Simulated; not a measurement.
Task: an atomisation energy of CH₆BNSi, SMILES B1NC[SiH2]1, with the program's Python interface. Give the script and its output. Use (for the species named): PBE, 6-31G* basis, multiplicity 1.

| atom | x (Å) | y (Å) | z (Å) |
| --- | --- | --- | --- |
| B | -1.0661 | 0.3977 | -0.6499 |
| N | -0.8848 | -0.9619 | -0.0425 |
| C | 0.4679 | -0.8210 | 0.3751 |
| Si | 0.8126 | 0.8847 | -0.2009 |
| H | -2.0212 | 0.9986 | -1.1812 |
| H | -1.4972 | -1.0097 | 0.8006 |
| H | 0.6349 | -0.8978 | 1.4978 |
| H | 1.1912 | -1.5219 | -0.1599 |
| H | 0.8378 | 1.8899 | 0.9194 |
| H | 1.6080 | 0.9902 | -1.3556 |

Script `tae.py`:
```python
from collections import Counter

import dft as az

BASIS_SET = "6-31G*"
FUNCTIONAL = "pbe"


def energy_of(molecule, charge=0, unpaired=0):
    calc = (
        molecule.calculation()
        .basis(gaussian=BASIS_SET)
        .functional(FUNCTIONAL)
    )
    if charge:
        calc = calc.charge(charge)
    if unpaired:
        calc = calc.spin("collinear", total=unpaired)
    return calc.run().report["free_energy_ev"]


def main() -> None:
    mol = (
        az.Crystal.molecule()
        .atom("B", (-1.0661, 0.3977, -0.6499))
        .atom("N", (-0.8848, -0.9619, -0.0425))
        .atom("C", (0.4679, -0.821, 0.3751))
        .atom("Si", (0.8126, 0.8847, -0.2009))
        .atom("H", (-2.0212, 0.9986, -1.1812))
        .atom("H", (-1.4972, -1.0097, 0.8006))
        .atom("H", (0.6349, -0.8978, 1.4978))
        .atom("H", (1.1912, -1.5219, -0.1599))
        .atom("H", (0.8378, 1.8899, 0.9194))
        .atom("H", (1.608, 0.9902, -1.3556))
    )

    unpaired = {"B": 1, "N": 3, "C": 2, "Si": 2, "H": 1}
    counts = Counter(site.symbol for site in mol.cartesian_sites)
    atom_energy = {s: energy_of(az.Crystal.molecule().atom(s, (0, 0, 0)), 0, unpaired[s]) for s in counts}
    whole = energy_of(mol, 0, 0)
    for s, e in atom_energy.items():
        print(f"{s:2s} x{counts[s]}  {e:14.5f} eV")
    print(f"CH6BNSi: {whole:.5f} eV")
    split = sum(counts[s] * e for s, e in atom_energy.items()) - whole
    print(f"atomisation energy (no zero-point term): {split:.3f} eV, {split / sum(counts.values()):.3f} eV an atom")


if __name__ == "__main__":
    main()
```

```console
$ python tae.py
B  x1      -669.42572 eV
N  x1     -1483.36869 eV
C  x1     -1028.12444 eV
Si x1     -7869.58850 eV
H  x6       -13.53580 eV
CH6BNSi: -11167.66074 eV
atomisation energy (no zero-point term): 35.939 eV, 3.594 eV an atom
```

35.939 eV from the electronic energies, without the zero-point term.

Reading the output:
- These settings explore the input space; basis and method may be short of convergence.
- The geometry is a force-field or estimated start, not a minimum of this method, and the basis set is short of its limit. All parts are taken at fixed geometry, without zero-point energy.
- This functional overbinds, so such energies come out a few per cent too high (LDA far more).
- Timing: 3 s on 1 thread of Arm Neoverse V2, with other jobs on the host, peak memory 0.17 GiB.
